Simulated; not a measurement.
# Hf3AlN: a trial structure relaxed, part 2 of 3

The task: take a trial cell of Hf3AlN to zero force and stress.

DFT PBE, scalar-relativistic, plane waves, PAW.

**3. Coarse relaxation**

input.yaml: that of step 2 with these lines changed.

```diff
@@ -24 +24,6 @@
   eigenvalues: true
+relax:
+  adjacent_minimum: "off"
+  f_tol: 0.04
+  max_steps: 70
+  cell: { stress_tol: 0.4 }
```

Started as:

```bash
$ dft run input.yaml --threads 1 --pin off --max-ram 2560MiB --backend cpu --events-out ev --progress --plain --runs-dir out
```

The program printed:

```text
Warning: RAYON_NUM_THREADS=1 ignored (pool sized by the plan → 1); use --threads N
Engine: dft, aarch64-unknown-linux-gnu
Pseudopotentials: kind: paw
Pseudopotential: Hf, paw, valence charge 26, recommended cutoff 420 eV (normal), Hf.paw
Pseudopotential: Al, paw, valence charge 3, recommended cutoff 420 eV (normal), Al.paw
Pseudopotential: N, paw, valence charge 5, recommended cutoff 420 eV (normal), N.paw
Functional definition: PBE
  parameter kappa = 0.804
  parameter beta = 0.06672455060314922
  exchange = pbe_x(kappa = kappa, mu = beta*pi^2/3)
  correlation = pbe_c(beta = beta)
Crystal: 5 atoms, lattice volume = 101.582 Å³
Basis set: ecut = 420 eV, 1991 PW (Γ), exchange–correlation on 80×80×80 points (8 copies of the dense FFT grid, shifted against one another)
Bands: 52, of which v1, the nominal top of the filled ones, is band 43 counted from 1 (42 counted from 0)
Symmetry: 12 space group operations
Space group: R-3m (ITA 166), of the structure as read, at distance tolerance 4.7e-5 Å
k-points: 32 of 216
Non-local potential: Hf, projectors of the file, l = 0: 3, l = 1: 2, l = 2: 2, l = 3: 3
Non-local potential: Al, projectors of the file, l = 0: 2, l = 1: 2, l = 2: 1
Non-local potential: N, projectors of the file, l = 0: 2, l = 1: 2, l = 2: 1
PAW form: soft (Blöchl's): semilocal exchange-correlation on the pseudo side does not see the compensation charge
PAW one-centre angular grid: Hf, 590 points (default); XC on 64 Gauss nodes
PAW one-centre angular grid: Al, 110 points (default); XC on 64 Gauss nodes
PAW one-centre angular grid: N, 110 points (default); XC on 64 Gauss nodes
Initial density: superposition of atomic densities (neutral atoms: chi_scale 0, normalization atom), corrected by the library's trained network
Initial wavefunctions: pseudopotential atomic-orbital guess
Functional: x = pbe(κ = 0.804, μ = 0.2195149727645171), c = pbe(β = 0.06672455060314922)
SCF iter   1: F=—  HF=-48078.335202 eV  |F-HF|=—  |Δ(HF+E_count)|=         —  Δρ=1.05e-2  dr2=1.23e-1  ethr=1.77e-3  ⟨swp⟩=5.8  Hψ=5463  notcnv=0  defer=4
preconditioner: auto → LDOS  [metal: Δε(μ)=0.011 eV  Ē_g=16.462 eV  σ=0.100 eV  W_gap=0.06  n_scr=34 (ndim 8)  ℏωp=33.0 eV  f_vac=0.114  D(μ)=6.52/eV (n_scr^D=64)  β→1.0]
SCF iter   2: F=—  HF=-48078.309073 eV  |F-HF|=—  |Δ(HF+E_count)|=   2.61e-2  Δρ=3.32e-3  dr2=7.15e-3  ethr=1.43e-4  ⟨swp⟩=2.0  Hψ=3015  notcnv=0  defer=15
SCF iter   3: F=—  HF=-48078.310253 eV  |F-HF|=—  |Δ(HF+E_count)|=   1.18e-3  Δρ=1.21e-3  dr2=1.17e-3  ethr=8.31e-6  ⟨swp⟩=2.0  Hψ=2974  notcnv=0  defer=15
SCF iter   4: F=—  HF=-48078.309749 eV  |F-HF|=—  |Δ(HF+E_count)|=   5.04e-4  Δρ=7.97e-4  dr2=1.09e-3  ethr=1.36e-6  ⟨swp⟩=2.1  Hψ=2986  notcnv=0  defer=15
SCF iter   5: F=—  HF=-48078.309492 eV  |F-HF|=—  |Δ(HF+E_count)|=   2.57e-4  Δρ=3.18e-4  dr2=1.94e-4  ethr=1.27e-6  ⟨swp⟩=2.9  Hψ=2834  notcnv=0  defer=15
SCF iter   6: F=—  HF=-48078.309439 eV  |F-HF|=—  |Δ(HF+E_count)|=   5.34e-5  Δρ=1.17e-4  dr2=3.25e-5  ethr=2.25e-7  ⟨swp⟩=2.0  Hψ=2513  notcnv=0  defer=15
SCF iter   7: F=—  HF=-48078.309426 eV  |F-HF|=—  |Δ(HF+E_count)|=   1.34e-5  Δρ=2.93e-5  dr2=2.18e-6  ethr=3.78e-8  ⟨swp⟩=2.0  Hψ=2547  notcnv=0  defer=15
SCF iter   8: F=-48078.309425 eV  HF=-48078.309425 eV  |F-HF|=1.38e-8  |Δ(HF+E_count)|=   3.16e-7  Δρ=6.17e-6  dr2=4.63e-8  ethr=1.16e-10  ⟨swp⟩=9.8  Hψ=9081  notcnv=0
SCF 1 converged in 8 iterations: F = -48078.309425 eV  dr2 = 4.63e-8
relax step   1: F+E_penalty+E_count = -48078.30942517 eV  Δ(F+E_penalty+E_count) = +0.000e0 eV  max|allowed force component| = 2.691e-28 eV/Å  Δτ_max = 0.0000 Å  P = +20.660 GPa  Ω = 101.582 Å³  (8 SCF iters, dr2 threshold 1.00e-7 eV, accepted)
Crystal: 5 atoms, lattice volume = 114.193 Å³
Basis set: ecut = 420 eV, 2249 PW (Γ), exchange–correlation on 80×80×80 points (8 copies of the dense FFT grid, shifted against one another)
Initial density: handed on by an earlier stage of this run
Initial wavefunctions: those handed on with the density
iter 1 solved again at ethr=1.55e-3 eV; its pass at ethr=3.10e-3 eV (dr2=1.33e0 eV) is discarded
SCF iter   1: F=—  HF=-48079.667833 eV  |F-HF|=—  |Δ(HF+E_count)|=         —  Δρ=2.01e-2  dr2=1.33e0  ethr=1.55e-3  ⟨swp⟩=1.0  Hψ=8956  notcnv=0
preconditioner: auto → LDOS  [metal: Δε(μ)=0.012 eV  Ē_g=16.138 eV  σ=0.100 eV  W_gap=0.07  n_scr=34 (ndim 8)  ℏωp=31.1 eV  f_vac=0.146  D(μ)=6.37/eV (n_scr^D=58)  β→1.0]
SCF iter   2: F=—  HF=-48079.445035 eV  |F-HF|=—  |Δ(HF+E_count)|=   2.23e-1  Δρ=7.50e-3  dr2=6.01e-2  ethr=1.55e-3  ⟨swp⟩=2.2  Hψ=2238  notcnv=0  defer=1
SCF iter   3: F=—  HF=-48079.452641 eV  |F-HF|=—  |Δ(HF+E_count)|=   7.61e-3  Δρ=2.73e-3  dr2=1.24e-2  ethr=6.98e-5  ⟨swp⟩=2.0  Hψ=3399  notcnv=0  defer=66
SCF iter   4: F=—  HF=-48079.449672 eV  |F-HF|=—  |Δ(HF+E_count)|=   2.97e-3  Δρ=1.83e-3  dr2=7.69e-3  ethr=1.45e-5  ⟨swp⟩=2.0  Hψ=2977  notcnv=0  defer=66
SCF iter   5: F=—  HF=-48079.446565 eV  |F-HF|=—  |Δ(HF+E_count)|=   3.11e-3  Δρ=4.18e-4  dr2=2.95e-4  ethr=8.95e-6  ⟨swp⟩=2.0  Hψ=2872  notcnv=0  defer=66
SCF iter   6: F=—  HF=-48079.446626 eV  |F-HF|=—  |Δ(HF+E_count)|=   6.17e-5  Δρ=1.45e-4  dr2=1.58e-5  ethr=3.43e-7  ⟨swp⟩=2.0  Hψ=2994  notcnv=0  defer=67
SCF iter   7: F=—  HF=-48079.446640 eV  |F-HF|=—  |Δ(HF+E_count)|=   1.34e-5  Δρ=7.43e-5  dr2=5.55e-6  ethr=1.84e-8  ⟨swp⟩=2.0  Hψ=2850  notcnv=0  defer=67
SCF iter   8: F=-48079.446639 eV  HF=-48079.446639 eV  |F-HF|=1.19e-8  |Δ(HF+E_count)|=   1.02e-6  Δρ=1.91e-5  dr2=2.30e-7  ethr=5.81e-10  ⟨swp⟩=9.6  Hψ=8822  notcnv=0
SCF 2 converged in 8 iterations: F = -48079.446639 eV  dr2 = 2.30e-7
relax step   2: F+E_penalty+E_count = -48079.44663861 eV  Δ(F+E_penalty+E_count) = -1.137e0 eV  max|allowed force component| = 1.338e-28 eV/Å  Δτ_max = 0.0000 Å  P = +6.310 GPa  Ω = 114.193 Å³  energy of the carried Pulay correction = -1.123e-2 eV  (8 SCF iters, dr2 threshold 5.00e-7 eV, accepted)
Crystal: 5 atoms, lattice volume = 120.524 Å³
Basis set: ecut = 420 eV, 2375 PW (Γ), exchange–correlation on 80×80×80 points (8 copies of the dense FFT grid, shifted against one another)
iter 1 solved again at ethr=3.65e-4 eV; its pass at ethr=3.10e-3 eV (dr2=3.14e-1 eV) is discarded
SCF iter   1: F=—  HF=-48079.673503 eV  |F-HF|=—  |Δ(HF+E_count)|=         —  Δρ=9.75e-3  dr2=3.16e-1  ethr=3.65e-4  ⟨swp⟩=1.0  Hψ=7452  notcnv=0
preconditioner: auto → LDOS  [metal: Δε(μ)=0.025 eV  Ē_g=16.048 eV  σ=0.100 eV  W_gap=0.14  n_scr=34 (ndim 8)  ℏωp=30.3 eV  f_vac=0.144  D(μ)=6.12/eV (n_scr^D=58)  β→1.0]
SCF iter   2: F=—  HF=-48079.623780 eV  |F-HF|=—  |Δ(HF+E_count)|=   4.97e-2  Δρ=3.46e-3  dr2=1.36e-2  ethr=3.65e-4  ⟨swp⟩=2.0  Hψ=2887  notcnv=0
SCF iter   3: F=—  HF=-48079.625361 eV  |F-HF|=—  |Δ(HF+E_count)|=   1.58e-3  Δρ=2.00e-3  dr2=3.32e-3  ethr=1.59e-5  ⟨swp⟩=2.0  Hψ=3091  notcnv=0  defer=1
SCF iter   4: F=—  HF=-48079.619131 eV  |F-HF|=—  |Δ(HF+E_count)|=   6.23e-3  Δρ=6.63e-4  dr2=1.24e-3  ethr=3.86e-6  ⟨swp⟩=2.0  Hψ=3039  notcnv=0  defer=1
SCF iter   5: F=—  HF=-48079.619013 eV  |F-HF|=—  |Δ(HF+E_count)|=   1.18e-4  Δρ=2.08e-4  dr2=1.37e-4  ethr=1.44e-6  ⟨swp⟩=1.8  Hψ=1783  notcnv=0  defer=1
SCF iter   6: F=—  HF=-48079.618970 eV  |F-HF|=—  |Δ(HF+E_count)|=   4.27e-5  Δρ=5.07e-5  dr2=3.02e-6  ethr=1.60e-7  ⟨swp⟩=2.6  Hψ=2719  notcnv=0  defer=1
SCF iter   7: F=-48079.618970 eV  HF=-48079.618970 eV  |F-HF|=2.25e-9  |Δ(HF+E_count)|=   1.99e-7  Δρ=1.22e-5  dr2=1.71e-7  ethr=5.81e-10  ⟨swp⟩=8.9  Hψ=8641  notcnv=0
the search or the solves at the SCF's close seem to have found levels that the self-consistency loop had missed (the run counts 1). By its estimate they hold under 1e-12 electrons; where the run keeps them, the occupations were computed again with them
SCF 3 converged in 7 iterations: F = -48079.618970 eV  dr2 = 1.71e-7
relax step   3: F+E_penalty+E_count = -48079.61896999 eV  Δ(F+E_penalty+E_count) = -1.723e-1 eV  max|allowed force component| = 2.715e-29 eV/Å  Δτ_max = 0.0000 Å  P = +1.420 GPa  Ω = 120.524 Å³  energy of the carried Pulay correction = -1.642e-2 eV  (7 SCF iters, dr2 threshold 5.00e-7 eV, accepted)
Crystal: 5 atoms, lattice volume = 122.342 Å³
Basis set: ecut = 420 eV, 2393 PW (Γ), exchange–correlation on 80×80×80 points (8 copies of the dense FFT grid, shifted against one another)
iter 1 solved again at ethr=3.24e-5 eV; its pass at ethr=3.10e-3 eV (dr2=2.79e-2 eV) is discarded
SCF iter   1: F=—  HF=-48079.635567 eV  |F-HF|=—  |Δ(HF+E_count)|=         —  Δρ=2.91e-3  dr2=2.91e-2  ethr=3.24e-5  ⟨swp⟩=1.8  Hψ=7247  notcnv=0
preconditioner: auto → LDOS  [metal: Δε(μ)=0.055 eV  Ē_g=16.038 eV  σ=0.100 eV  W_gap=0.30  n_scr=34 (ndim 8)  ℏωp=30.0 eV  f_vac=0.141  D(μ)=5.30/eV (n_scr^D=52)  β→1.0]
SCF iter   2: F=—  HF=-48079.630802 eV  |F-HF|=—  |Δ(HF+E_count)|=   4.76e-3  Δρ=1.41e-3  dr2=2.63e-3  ethr=3.24e-5  ⟨swp⟩=2.0  Hψ=1939  notcnv=0
SCF iter   3: F=—  HF=-48079.630682 eV  |F-HF|=—  |Δ(HF+E_count)|=   1.20e-4  Δρ=3.78e-4  dr2=3.45e-4  ethr=3.06e-6  ⟨swp⟩=2.0  Hψ=2691  notcnv=0
SCF iter   4: F=—  HF=-48079.630633 eV  |F-HF|=—  |Δ(HF+E_count)|=   4.85e-5  Δρ=1.40e-4  dr2=7.02e-5  ethr=4.02e-7  ⟨swp⟩=2.0  Hψ=2590  notcnv=0
SCF iter   5: F=—  HF=-48079.630612 eV  |F-HF|=—  |Δ(HF+E_count)|=   2.07e-5  Δρ=5.37e-5  dr2=3.85e-6  ethr=8.17e-8  ⟨swp⟩=2.0  Hψ=2798  notcnv=0
SCF iter   6: F=-48079.630612 eV  HF=-48079.630612 eV  |F-HF|=1.80e-7  |Δ(HF+E_count)|=   5.71e-7  Δρ=1.54e-5  dr2=2.15e-7  ethr=5.81e-10  ⟨swp⟩=8.2  Hψ=8269  notcnv=0
SCF 4 converged in 6 iterations: F = -48079.630612 eV  dr2 = 2.15e-7
relax step   4: F+E_penalty+E_count = -48079.63061206 eV  Δ(F+E_penalty+E_count) = -1.164e-2 eV  max|allowed force component| = 2.701e-28 eV/Å  Δτ_max = 0.0000 Å  P = +0.141 GPa  Ω = 122.342 Å³  energy of the carried Pulay correction = -1.789e-2 eV  (6 SCF iters, dr2 threshold 5.00e-7 eV, accepted)
Initial wavefunctions: pseudopotential atomic-orbital guess (no wavefunctions were taken with the density)
iter 1 solved again at ethr=4.03e-7 eV; its pass at ethr=3.10e-3 eV (dr2=3.47e-4 eV) is discarded
SCF iter   1: F=—  HF=-48079.667954 eV  |F-HF|=—  |Δ(HF+E_count)|=         —  Δρ=8.08e-4  dr2=2.59e-4  ethr=4.03e-7  ⟨swp⟩=4.2  Hψ=10671  notcnv=0
preconditioner: auto → LDOS  [metal: Δε(μ)=0.029 eV  Ē_g=16.047 eV  σ=0.100 eV  W_gap=0.16  n_scr=34 (ndim 8)  ℏωp=30.0 eV  f_vac=0.139  D(μ)=5.12/eV (n_scr^D=46)  β→1.0]
SCF iter   2: F=—  HF=-48079.668274 eV  |F-HF|=—  |Δ(HF+E_count)|=   3.20e-4  Δρ=4.28e-4  dr2=2.51e-4  ethr=3.01e-7  ⟨swp⟩=2.1  Hψ=2694  notcnv=0
SCF iter   3: F=—  HF=-48079.668232 eV  |F-HF|=—  |Δ(HF+E_count)|=   4.24e-5  Δρ=5.26e-5  dr2=9.92e-7  ethr=2.92e-7  ⟨swp⟩=2.0  Hψ=2603  notcnv=0
SCF iter   4: F=—  HF=-48079.668209 eV  |F-HF|=—  |Δ(HF+E_count)|=   2.24e-5  Δρ=2.73e-5  dr2=1.03e-6  ethr=1.15e-9  ⟨swp⟩=3.5  Hψ=4019  notcnv=0
SCF iter   5: F=—  HF=-48079.668208 eV  |F-HF|=—  |Δ(HF+E_count)|=   1.24e-6  Δρ=4.61e-6  dr2=1.64e-8  ethr=1.15e-9  ⟨swp⟩=3.0  Hψ=3118  notcnv=0
SCF iter   6: F=-48079.668208 eV  HF=-48079.668208 eV  |F-HF|=3.41e-9  |Δ(HF+E_count)|=   5.74e-9  Δρ=1.43e-6  dr2=2.74e-9  ethr=3.72e-12  ⟨swp⟩=8.3  Hψ=9289  notcnv=0
SCF 5 converged in 6 iterations: F = -48079.668208 eV  dr2 = 2.74e-9
relax step   5: F+E_penalty+E_count = -48079.66820822 eV  Δ(F+E_penalty+E_count) = -3.760e-2 eV  max|allowed force component| = 7.910e-29 eV/Å  Δτ_max = 0.0000 Å  P = +0.476 GPa  Ω = 122.342 Å³  stress off target by 6.59e-1 GPa  SCF on the basis re-selected at this cell (its energy is not comparable with the rows above)  (6 SCF iters)
basis re-selected at this cell: Δ(F+E_penalty+E_count) = -3.760e-2 eV, ΔP = +0.335 GPa vs the last step (what re-selecting the basis moved, of the pressure what is left beyond the Pulay correction that the steps carried, after the strain that the cell walked since its last selection, with what the two solves' SCF thresholds leave and, on support functions, any second-order correction that the steps lacked; it is no measure of the basis error at this ecutwfc). This SCF's stress stands 6.59e-1 GPa from its target on what of the cell is left free (relax.cell.stress_tol is 4.00e-1 GPa) and its largest allowed force component is 7.91e-29 eV/Å (relax.f_tol is 4.00e-2 eV/Å): not within both, so this SCF does not close the relaxation
Crystal: 5 atoms, lattice volume = 123.042 Å³
iter 1 solved again at ethr=4.84e-6 eV; its pass at ethr=3.10e-3 eV (dr2=4.16e-3 eV) is discarded
SCF iter   1: F=—  HF=-48079.670029 eV  |F-HF|=—  |Δ(HF+E_count)|=         —  Δρ=1.13e-3  dr2=4.38e-3  ethr=4.84e-6  ⟨swp⟩=2.0  Hψ=6765  notcnv=0
preconditioner: auto → LDOS  [metal: Δε(μ)=0.055 eV  Ē_g=16.032 eV  σ=0.100 eV  W_gap=0.30  n_scr=34 (ndim 8)  ℏωp=29.9 eV  f_vac=0.140  D(μ)=5.11/eV (n_scr^D=46)  β→1.0]
SCF iter   2: F=—  HF=-48079.669339 eV  |F-HF|=—  |Δ(HF+E_count)|=   6.90e-4  Δρ=6.16e-4  dr2=5.35e-4  ethr=4.84e-6  ⟨swp⟩=2.0  Hψ=1944  notcnv=0
SCF iter   3: F=—  HF=-48079.669298 eV  |F-HF|=—  |Δ(HF+E_count)|=   4.13e-5  Δρ=1.50e-4  dr2=5.45e-5  ethr=6.22e-7  ⟨swp⟩=2.0  Hψ=2642  notcnv=0
SCF iter   4: F=—  HF=-48079.669266 eV  |F-HF|=—  |Δ(HF+E_count)|=   3.26e-5  Δρ=6.08e-5  dr2=1.20e-5  ethr=6.33e-8  ⟨swp⟩=2.0  Hψ=2562  notcnv=0
SCF iter   5: F=—  HF=-48079.669261 eV  |F-HF|=—  |Δ(HF+E_count)|=   4.65e-6  Δρ=2.21e-5  dr2=7.07e-7  ethr=1.40e-8  ⟨swp⟩=2.0  Hψ=2653  notcnv=0
SCF iter   6: F=-48079.669261 eV  HF=-48079.669261 eV  |F-HF|=3.84e-8  |Δ(HF+E_count)|=   1.20e-8  Δρ=6.54e-6  dr2=3.74e-8  ethr=5.81e-10  ⟨swp⟩=7.1  Hψ=7773  notcnv=0
SCF 6 converged in 6 iterations: F = -48079.669261 eV  dr2 = 3.74e-8
relax step   6: F+E_penalty+E_count = -48079.66926092 eV  Δ(F+E_penalty+E_count) = -1.053e-3 eV  max|allowed force component| = 2.737e-29 eV/Å  Δτ_max = 0.0000 Å  P = +0.022 GPa  Ω = 123.042 Å³  energy of the carried Pulay correction = -5.328e-4 eV  (6 SCF iters, dr2 threshold 5.00e-7 eV, accepted)
iter 1 solved again at ethr=5.55e-8 eV; its pass at ethr=3.10e-3 eV (dr2=4.77e-5 eV) is discarded
SCF iter   1: F=—  HF=-48079.669837 eV  |F-HF|=—  |Δ(HF+E_count)|=         —  Δρ=1.81e-5  dr2=1.13e-7  ethr=5.55e-8  ⟨swp⟩=4.8  Hψ=11586  notcnv=0
preconditioner: auto → LDOS  [metal: Δε(μ)=0.043 eV  Ē_g=16.035 eV  σ=0.100 eV  W_gap=0.23  n_scr=34 (ndim 8)  ℏωp=29.9 eV  f_vac=0.140  D(μ)=5.06/eV (n_scr^D=46)  β→1.0]
SCF iter   2: F=—  HF=-48079.669810 eV  |F-HF|=—  |Δ(HF+E_count)|=   2.79e-5  Δρ=1.06e-5  dr2=1.52e-7  ethr=1.31e-10  ⟨swp⟩=4.3  Hψ=4678  notcnv=0
SCF iter   3: F=—  HF=-48079.669809 eV  |F-HF|=—  |Δ(HF+E_count)|=   6.55e-8  Δρ=3.18e-6  dr2=1.54e-8  ethr=1.31e-10  ⟨swp⟩=3.0  Hψ=3113  notcnv=0
SCF iter   4: F=-48079.669809 eV  HF=-48079.669809 eV  |F-HF|=1.10e-9  |Δ(HF+E_count)|=   1.06e-8  Δρ=1.06e-6  dr2=1.87e-9  ethr=3.72e-12  ⟨swp⟩=6.8  Hψ=9960  notcnv=0
SCF 7 converged in 4 iterations: F = -48079.669809 eV  dr2 = 1.87e-9
relax step   7: F+E_penalty+E_count = -48079.66980948 eV  Δ(F+E_penalty+E_count) = -5.486e-4 eV  max|allowed force component| = 1.519e-28 eV/Å  Δτ_max = 0.0000 Å  P = +0.023 GPa  Ω = 123.042 Å³  stress off target by 3.50e-2 GPa  SCF on the basis re-selected at this cell (its energy is not comparable with the rows above)  (4 SCF iters)
basis re-selected at this cell: Δ(F+E_penalty+E_count) = -5.486e-4 eV, ΔP = +0.001 GPa vs the last step (what re-selecting the basis moved, of the pressure what is left beyond the Pulay correction that the steps carried, after the strain that the cell walked since its last selection, with what the two solves' SCF thresholds leave and, on support functions, any second-order correction that the steps lacked; it is no measure of the basis error at this ecutwfc). This SCF's stress stands 3.50e-2 GPa from its target on what of the cell is left free (relax.cell.stress_tol is 4.00e-1 GPa) and its largest allowed force component is 1.52e-28 eV/Å (relax.f_tol is 4.00e-2 eV/Å): within both
SCF converged after 4 iterations
Free energy (F): -48079.669809 eV
Harris-Foulkes:  -48079.669809 eV  (|F-HF|=1.10e-9)
Internal energy: -48079.644517 eV  (E = F + TS)
E sigma→0 (E₀):  -48079.657163 eV
Entropy (-TS):   -0.025292 eV (-5.058 meV/atom)
Fermi energy:    10.927838 eV
--- Per-component energies (eV) ---
  E_band       = -536.350916
  E_kinetic    = 1427.746532
  E_local      = -23825.524152  (includes V_loc(G=0)·N_el)
  E_nonlocal   = -3675.366372
  E_hartree    = 11099.307736
  E_xc         = -998.043578
  E_vxc        = -901.176925  (∫ρ·V_xc dr)
  E_paw        = -21379.087785  (= ΣΔE_a)
  E_vpaw       = 4239.351427  (= ΣTr[D̂ρ^β])
  E_aug_tail   = 0.000078  (compensation charges beyond the density's cutoff)
  E_ewald      = -10728.676976
  E_smearing   = -0.025292  (= −TS)
  E_closure    = 0.000000  (closes the sum)
  Σ components = -48079.669809   (vs F -48079.669809, Δ=0.00e0)
--- Forces (eV/Å), atoms counted from 1 ---
  atom   1  Hf     0.00000000    -0.00000000     0.00000000
  atom   2  Hf    -0.00000000     0.00000000    -0.00000000
  atom   3  Hf    -0.00000000     0.00000000     0.00000000
  atom   4  Al     0.00000000     0.00000000     0.00000000
  atom   5  N      0.00000000    -0.00000000     0.00000000
  max |Σ_I F_I| component: 1.70e-28 eV/Å
--- Stress (GPa, compression-positive) ---
        0.035001       0.000000       0.000000
        0.000000       0.035001      -0.000000
        0.000000      -0.000000      -0.000577
  P = ⅓ Tr σ = 0.0231 GPa (0.231 kbar)
--- Band table (eV; the first three rows and the last of 32) ---
  k-point 0: bands = ["-50.9407", "-50.6965", "-50.6965", "-20.9353", "-20.1381", "-20.1381", "-19.7606", "-19.4113", "-19.4113", "-18.9272", "-18.5082", "-18.5082", "-2.0893", "-0.8583", "-0.8325", "-0.8325", "-0.8284", "-0.8247", "-0.8247", "-0.8216", "-0.8036", "-0.7989", "-0.7989", "-0.7762", "-0.7714", "-0.7714", "-0.6941", "-0.6941", "-0.6893", "-0.6834", "-0.6834", "-0.6690", "-0.6690", "-0.6076", "4.5206", "7.3539", "8.9069", "8.9069", "8.9173", "9.2115", "9.2115", "9.3990", "10.8151", "10.8151", "11.7489", "12.2701", "12.7937", "12.7937", "12.9068", "12.9068", "15.0529", "16.0937"]
  k-point 1: bands = ["-50.9265", "-50.7112", "-50.6966", "-20.8252", "-20.1198", "-20.0577", "-19.7406", "-19.4327", "-19.4115", "-18.9921", "-18.6760", "-18.5381", "-2.0200", "-0.8497", "-0.8317", "-0.8254", "-0.8252", "-0.8204", "-0.8188", "-0.8157", "-0.7998", "-0.7942", "-0.7920", "-0.7783", "-0.7729", "-0.7704", "-0.7048", "-0.6978", "-0.6954", "-0.6947", "-0.6849", "-0.6829", "-0.6698", "-0.6218", "4.7115", "7.6279", "8.1369", "8.4758", "9.0006", "9.2812", "9.6354", "9.9725", "10.6954", "10.8960", "11.4072", "12.2578", "12.7363", "12.9279", "13.0950", "13.5672", "14.7125", "15.9047"]
  k-point 2: bands = ["-50.8899", "-50.7490", "-50.6966", "-20.5785", "-20.0110", "-19.8358", "-19.6885", "-19.4876", "-19.4118", "-19.1996", "-19.1095", "-18.5810", "-1.8799", "-0.8337", "-0.8246", "-0.8215", "-0.8113", "-0.8090", "-0.8015", "-0.7979", "-0.7880", "-0.7853", "-0.7827", "-0.7793", "-0.7646", "-0.7626", "-0.7320", "-0.7236", "-0.7175", "-0.7138", "-0.7098", "-0.6871", "-0.6723", "-0.6468", "5.0853", "7.3054", "8.1372", "8.4180", "8.8448", "9.3451", "9.7335", "10.6610", "10.8031", "10.8967", "11.4608", "12.6336", "12.8016", "13.2441", "13.3774", "13.7796", "14.1820", "15.2005"]
  k-point 31: bands = ["-50.9406", "-50.6965", "-50.6965", "-20.9357", "-20.1382", "-20.1382", "-19.7639", "-19.4107", "-19.4107", "-18.9272", "-18.5082", "-18.5082", "-2.0775", "-0.8583", "-0.8326", "-0.8326", "-0.8284", "-0.8247", "-0.8247", "-0.8221", "-0.8057", "-0.7991", "-0.7991", "-0.7761", "-0.7712", "-0.7712", "-0.6939", "-0.6939", "-0.6893", "-0.6833", "-0.6833", "-0.6688", "-0.6688", "-0.6076", "5.7664", "6.4424", "8.2351", "8.9020", "8.9020", "9.0161", "9.0161", "9.9672", "10.3469", "10.4272", "10.4272", "12.1315", "12.1315", "12.2998", "13.8214", "16.0844", "16.0844", "16.1677"]
--- Relaxed structure (5 steps of the walk, 5 accepted, 2 SCFs on fresh bases) ---
  F+E_penalty+E_count = -48079.66980948 eV   max|allowed force component| = 1.519e-28 eV/Å   (the final SCF, on the basis selected at the relaxed cell)
  cell:  # Å, volume = 123.0424 Å³
    - [2.6694679338385536, 1.5412180319104576, 4.984422004572798]
    - [-2.6694679338385536, 1.5412180319104576, 4.984422004572798]
    - [-4.49559750854487e-34, -3.0824360586738315, 4.984422006164311]
  atoms:
    - { symbol: Hf, position: [0.4999999999999999, 0.4999999999999999, 0.0] }
    - { symbol: Hf, position: [0.0, 0.5, 0.5] }
    - { symbol: Hf, position: [0.5, 0.0, 0.5] }
    - { symbol: Al, position: [0.4999999999999999, 0.4999999999999999, 0.49999999999999994] }
    - { symbol: N, position: [1.0964340398816458e-34, 1.7746864382230853e-34, -3.0037058419210442e-34] }
```

Run time: 90 s. Hardware: 1 thread of Arm Neoverse V2, shared host; peak memory 0.48 GiB.

The steps of the relaxation:

| step | E - E(step 1) (eV/cell) | largest force component (eV/Å) | pressure (GPa) | volume (Å³) |
| --- | --- | --- | --- | --- |
| 1 | 0.0000 | 0.0000 | 20.66 | 101.58 |
| 2 | -1.1372 | 0.0000 | 6.31 | 114.19 |
| 3 | -1.3095 | 0.0000 | 1.42 | 120.52 |
| 4 | -1.3212 | 0.0000 | 0.14 | 122.34 |
| 5 | -1.3588 | 0.0000 | 0.48 | 122.34 |
| 6 | -1.3598 | 0.0000 | 0.02 | 123.04 |
| 7 | -1.3604 | 0.0000 | 0.02 | 123.04 |

Step 1 is the start. Steps 5, 7 each repeat the geometry before them on a plane-wave basis chosen anew, so the energy can jump there without any move.

Lengths and angles in the start's conventional setting:

|  | before | after | change |
| --- | --- | --- | --- |
| a (Å) | 4.922 | 5.339 | +8.5 % |
| b (Å) | 4.922 | 5.339 | +8.5 % |
| c (Å) | 14.526 | 14.953 | +2.9 % |
| volume (Å³/atom) | 20.32 | 24.61 | +21.1 % |
| shortest distance (Å) | 2.461 | 2.669 | +8.5 % |
| space group (0.01 Å) | R-3m | R-3m | same |

The run keeps the 12 symmetry operations of the start, so it could not have lowered the symmetry.

(Part 2 of 3 ends here.)
